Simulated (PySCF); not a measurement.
# CH3GeNO (Ge(NCO)H3): levels of theory compared

We compute a comparison of 3 runs (MP2/x2c-SVPall, MP2/x2c-TZVPall, MP2/x2c-TZVPPall) of CH3GeNO (Ge(NCO)H3). 

The calculation is run with PySCF 2.14.0.

## 1. The molecule

CH3GeNO: 7 atoms, total charge 0, spin state singlet. SMILES: `[H][Ge]([H])([H])[N]=C=O`. The shape comes from GFN2-xTB, which is rough for such elements, and wasn't checked as a minimum.

Bond lengths: Ge1–N2 1.782 Å, N2–C3 1.188 Å, C3–O4 1.156 Å, Ge1–H5 1.493 Å, Ge1–H6 1.492 Å, Ge1–H7 1.493 Å. Angles: Ge1–N2–C3 178.1°, N2–C3–O4 179.6°, N2–Ge1–H5 106.2°, N2–Ge1–H6 105.8°, N2–Ge1–H7 106.1°, H5–Ge1–H6 112.7°, H5–Ge1–H7 112.6°, H6–Ge1–H7 112.7°.

## 2. The energy at MP2/x2c-SVPall (sfX2C) (run 1)

File geometry.xyz:

```xyz
7

Ge    -0.002130    -0.000720    -1.090820
N     -0.014960     0.019150     0.690650
C      0.002950     0.002290     1.878060
O      0.014580    -0.007750     3.033490
H      1.434090    -0.001730    -1.497620
H     -0.719520     1.236410    -1.516950
H     -0.715000    -1.247650    -1.496810
```

File input.py:

```python
from pyscf import gto, scf, mp

mol = gto.M(
    atom='geometry.xyz',
    max_memory=1860,
    basis='x2c-svpall',
    verbose=4,
    charge=0,
)

mf = scf.RHF(mol)
mf = mf.sfx2c1e()
mf.conv_tol = 1e-10
mf.kernel()
if not mf.converged:
    mf = mf.newton().run(mf.mo_coeff, mf.mo_occ)

pt = mp.MP2(mf, frozen=12).run()
e_final = pt.e_tot
print('E = %.10f Eh' % e_final)
```

The run is started by

```bash
OMP_NUM_THREADS=1 python input.py
```

Output:

```text
PySCF version 2.14.0

[... 67 lines left out ...]
converged SCF energy = -2265.64818453084
[... 1 line left out ...]
******** <class 'pyscf.mp.mp2.RMP2'> ********
nocc = 16, nmo = 77
frozen orbitals 12
E(RMP2) = -2266.34201847952  E_corr = -0.69383394868471
E(SCS-RMP2) = -2266.31288817657  E_corr = -0.664703645736121
E_corr(same-spin) = -0.19372741463715
E_corr(oppo-spin) = -0.500106534047559
E = -2266.3420184795 Eh
```

It took 2.1 s on 1 thread of Intel Xeon Platinum 8488C (Sapphire Rapids), shared host; peak memory 0.22 GiB.

## 3. A single-point energy at MP2/x2c-TZVPall (sfX2C) (run 2)

File input.py:

```python
from pyscf import gto, scf, mp

mol = gto.Mole()
mol.atom = [
    ('Ge', (-0.002130, -0.000720, -1.090820)),
    ('N', (-0.014960, 0.019150, 0.690650)),
    ('C', (0.002950, 0.002290, 1.878060)),
    ('O', (0.014580, -0.007750, 3.033490)),
    ('H', (1.434090, -0.001730, -1.497620)),
    ('H', (-0.719520, 1.236410, -1.516950)),
    ('H', (-0.715000, -1.247650, -1.496810)),
]
mol.verbose = 3
mol.spin = 0
mol.basis = 'x2c-tzvpall'
mol.max_memory = 1860
mol.build()

calc0 = scf.RHF(mol)
calc0 = calc0.x2c()
calc0.conv_tol = 1e-10
calc0.kernel()
if not calc0.converged:
    calc0 = calc0.newton().run(calc0.mo_coeff, calc0.mo_occ)

pt = mp.MP2(calc0, frozen=12).run()
etot = pt.e_tot
print('Final energy', etot)
```

The run is started by

```bash
OMP_NUM_THREADS=1 python input.py
```

Output:

```text
converged SCF energy = -2266.21463836574
E(RMP2) = -2267.03436347884  E_corr = -0.819725113097168
E(SCS-RMP2) = -2267.00641486437  E_corr = -0.791776498622606
Final energy -2267.034363478841
```

Wall time 11 s (1 thread of Intel Xeon Platinum 8488C (Sapphire Rapids), shared host); peak memory 0.96 GiB.

## 4. A single-point energy at MP2/x2c-TZVPPall (sfX2C) (run 3)

File run.py:

```python
# Ge(NCO)H3
from pyscf import gto, scf, mp

mol = gto.M(
    atom='''
Ge    -0.004025    -0.001361    -2.061351
N     -0.028270     0.036188     1.305139
C      0.005575     0.004327     3.549019
O      0.027552    -0.014645     5.732465
H      2.710037    -0.003269    -2.830092
H     -1.359696     2.336476    -2.866620
H     -1.351154    -2.357717    -2.828561
''',
    verbose=3,
    charge=0,
    max_memory=1860,
    basis='x2c-tzvppall',
    spin=0,
    unit='bohr',
)

myscf = scf.RHF(mol)
myscf = myscf.sfx2c1e()
myscf.conv_tol = 1e-10
myscf.kernel()
if not myscf.converged:
    myscf = myscf.newton().run(myscf.mo_coeff, myscf.mo_occ)

pt = mp.MP2(myscf, frozen=12).run()
e_tot = pt.e_tot
print(f'total energy: {e_tot:.8f} hartree')
```

The run is started by

```bash
OMP_NUM_THREADS=1 python run.py
```

Output:

```text
converged SCF energy = -2266.21533472855
E(RMP2) = -2267.04560901195  E_corr = -0.830274283404331
E(SCS-RMP2) = -2267.01874360253  E_corr = -0.803408873984829
total energy: -2267.04560901 hartree
```

It took 17 s on 1 thread of Intel Xeon Platinum 8488C (Sapphire Rapids), shared host; peak memory 1.5 GiB.

## 5. The series

```
run                     level   energy (Eh)  dipole moment (D) of the reference  HOMO energy (eV)  LUMO energy (eV)  wall time
  1    MP2/x2c-SVPall (sfX2C)  -2266.342018                                3.34            -11.64              3.68      2.1 s
  2   MP2/x2c-TZVPall (sfX2C)  -2267.034363                                3.31            -11.68              2.92       11 s
  3  MP2/x2c-TZVPPall (sfX2C)  -2267.045609                                3.31            -11.68              2.92       17 s
```

## 6. Results

| quantity | value |
| --- | --- |
| run 3: total energy | -2267.04561 Eh |
| run 3: dipole moment (Hartree–Fock density) | 3.31 D |
| run 3: HOMO energy (Hartree–Fock orbitals) | -11.68 eV |
| run 3: LUMO energy (Hartree–Fock orbitals) | 2.92 eV |
| run 3: HOMO–LUMO gap (Hartree–Fock orbitals) | 14.60 eV |
| run 3: correlation energy (12 core orbitals frozen) | -830.3 mEh |

In words: Over the runs the total energy spans 19.146 eV. All runs together took 30 s, the longest 17 s.
